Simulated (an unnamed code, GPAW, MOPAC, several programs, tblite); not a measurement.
## Many methods on one cell: SbSCl (Janus 2H monolayer)

SbSCl (Janus 2H monolayer), relaxed with r2SCAN in the unnamed code, was computed with several methods. In-plane lattice: a = 3.803 Å, b = 3.803 Å, γ = 120.0°; thickness between the outer nuclei 3.42 Å. Sb is surrounded by 3 S at 2.67 Å and 3 Cl at 2.91 Å; S is surrounded by 3 Sb at 2.67 Å; Cl is surrounded by 3 Sb at 2.91 Å. No spin polarisation and no zero-point or thermal motion; the cell was built from a prototype and may be hypothetical.

```
CELL_PARAMETERS angstrom
3.80349 0.00000 0.00000
-1.90175 3.29392 0.00000
0.00000 0.00000 30.03914
ATOMIC_POSITIONS crystal
Sb 0.33333 0.66667 0.30385
S 0.66667 0.33333 0.35449
Cl 0.66667 0.33333 0.24048
```
The sheet repeats along a and b alone.

Gaps and times are for a single point on this cell. Times are rough, from shared hosts (Arm Neoverse V1), and each method has its own mesh and cell size. PM6 (MOPAC), PM7 (MOPAC), GFN1-xTB (tblite) treat a cluster of cells at its zone centre, which samples few k points: where these miss a band edge, the gap comes out too large for that reason alone. Gaps from k meshes are read at a limited set of points (mesh, symmetry points, PBE's band edges), so each method's own least gap may be somewhat smaller. xTB and the PM methods were fitted mostly to molecules, and can miss a solid's gap by electronvolts. Minimal bases can be far off for gaps. GLLB-SC's gap includes the derivative discontinuity. d marks a direct gap, i an indirect one (no mark: not told apart), a dash a value that wasn't computed or didn't pass its checks.

```json
{"method": "GFN1-xTB (tblite)", "kind": "tight binding", "gap (eV)": "3.22", "atoms computed": "27"}
{"method": "PM7 (MOPAC)", "kind": "semi-empirical", "gap (eV)": "5.60", "atoms computed": "27"}
{"method": "PM6 (MOPAC)", "kind": "semi-empirical", "gap (eV)": "4.38", "atoms computed": "27"}
{"method": "light PBE (260 eV and a coarse mesh)", "kind": "light plane-wave", "gap (eV)": "1.68 i", "atoms computed": "3", "processor time": "4.8 s"}
{"method": "PBE/single zeta (GPAW)", "kind": "small basis", "gap (eV)": "2.00 i", "atoms computed": "3"}
{"method": "PBE", "kind": "semilocal", "gap (eV)": "1.66 i", "atoms computed": "3", "processor time": "21 s"}
{"method": "r2SCAN", "kind": "semilocal", "gap (eV)": "1.84 i", "atoms computed": "3", "processor time": "51 s"}
{"method": "GLLB-SC (GPAW)", "kind": "model potential", "gap (eV)": "2.81", "atoms computed": "3"}
```

Against r2SCAN (1.84 eV) and with closed or daggered gaps left aside, the nearest gap at the points sampled is that of PBE/single zeta (GPAW) (+0.16 eV) and the farthest that of PM7 (MOPAC) (+3.76 eV). r2SCAN is only a yardstick of convenience: semilocal gaps usually lie below measured ones, which GLLB-SC and hybrids aim to mend.

Runs without a result: GFN2-xTB (tblite) (single point).

No spin-orbit coupling is included; it can move band edges with weight on the heavy atoms by tenths of an eV.
